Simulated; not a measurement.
# Te: the cost of one run

Program: an electronic-structure code. Level of theory: DFT PBE, scalar-relativistic, plane waves, PAW, unless a step names another level. These are calculated values, not measurements.

3 further runs of the same task are left out: 1 that didn't finish, 2 set aside as unsound or not needed.

## 1. The system as given

Symmetry: P4_122, No. 91, tetragonal system. The conventional cell has a = 4.529 Å, b = 4.529 Å, c = 7.310 Å, α = 90.00°, β = 90.00°, γ = 90.00°. Te (site symmetry 2) is surrounded by 2 Te at 2.81 Å.

Coordinates:

```cif
data_structure
_symmetry_space_group_name_H-M 'P 1'
_symmetry_Int_Tables_number 1
_cell_length_a 4.5286
_cell_length_b 4.5286
_cell_length_c 7.3098
_cell_angle_alpha 90.000
_cell_angle_beta 90.000
_cell_angle_gamma 90.003
_cell_volume 149.91
loop_
_atom_site_label
_atom_site_type_symbol
_atom_site_fract_x
_atom_site_fract_y
_atom_site_fract_z
_atom_site_occupancy
Te1 Te 0.33245 0.99998 0.37502 1
Te2 Te 0.00002 0.66755 0.12498 1
Te3 Te 0.66755 0.00002 0.87502 1
Te4 Te 0.99998 0.33245 0.62498 1
```

The cell was relaxed beforehand at this level, from a generated guess; it needn't be the stable form of this composition. At a tolerance of 0.02 Å it has space group P4_122 (No. 91); it has 37.48 Å³/atom, an uncorrected energy of +0.10 eV/atom over the standard state and, on its mesh, gap 0.13 eV.

## 2. The same geometry with r2SCAN

input.yaml

```yaml
crystal:
  lattice:
    - [3.202142579, -3.2023195013, 0.0]
    - [3.202142579, 3.2023195013, 0.0]
    - [0.0, 0.0, 7.3098018602]
  atoms:
    - { symbol: Te, position: [0.3324523356, -1.70531e-05, 0.3750237854] }
    - { symbol: Te, position: [1.0000170531, 0.6675476644, 0.1249762146] }
    - { symbol: Te, position: [0.6675476644, 1.0000170531, 0.8750237854] }
    - { symbol: Te, position: [-1.70531e-05, 0.3324523356, 0.6249762146] }
basis:
  ecutwfc: 500
kpoints:
  mp_grid: { grid: [8, 8, 6] }
  band_path:
    path:
      - [[0.0, 0.0, 0.0], [0.0, 0.5, 0.0], [0.5, 0.49997237, 0.0], [0.0, 0.0, 0.0], [0.0, 0.0, 0.5], [0.0, 0.5, 0.5], [0.5, 0.49997237, 0.5], [0.0, 0.0, 0.5]]
      - [[0.0, 0.5, 0.0], [0.0, 0.5, 0.5]]
      - [[0.5, 0.49997237, 0.0], [0.5, 0.49997237, 0.5]]
    npoints: 14
hamiltonian:
  xc: r2scan
scf:
  occupations: { method: gaussian, width: 0.01 }
  n_extra_bands: 10
output:
  forces: true
  stress: true
  eigenvalues: true
  populations: true
  dos: { projected: true, de: 0.02, nscf_kmesh: { grid: [10, 10, 8] } }
  bader: true
  write_density: true
  write_potential: true
  elf: true
  volumetric_format: npy
```

Started as:

```
dft run input.yaml --threads 1 --pin off --max-ram 2560MiB --backend cpu --events-out ev --progress --plain --runs-dir out
```

What time and memory should one allow on 1 thread of Arm Neoverse V1, shared host?

About 6 min, with a peak of 1.2 GiB.
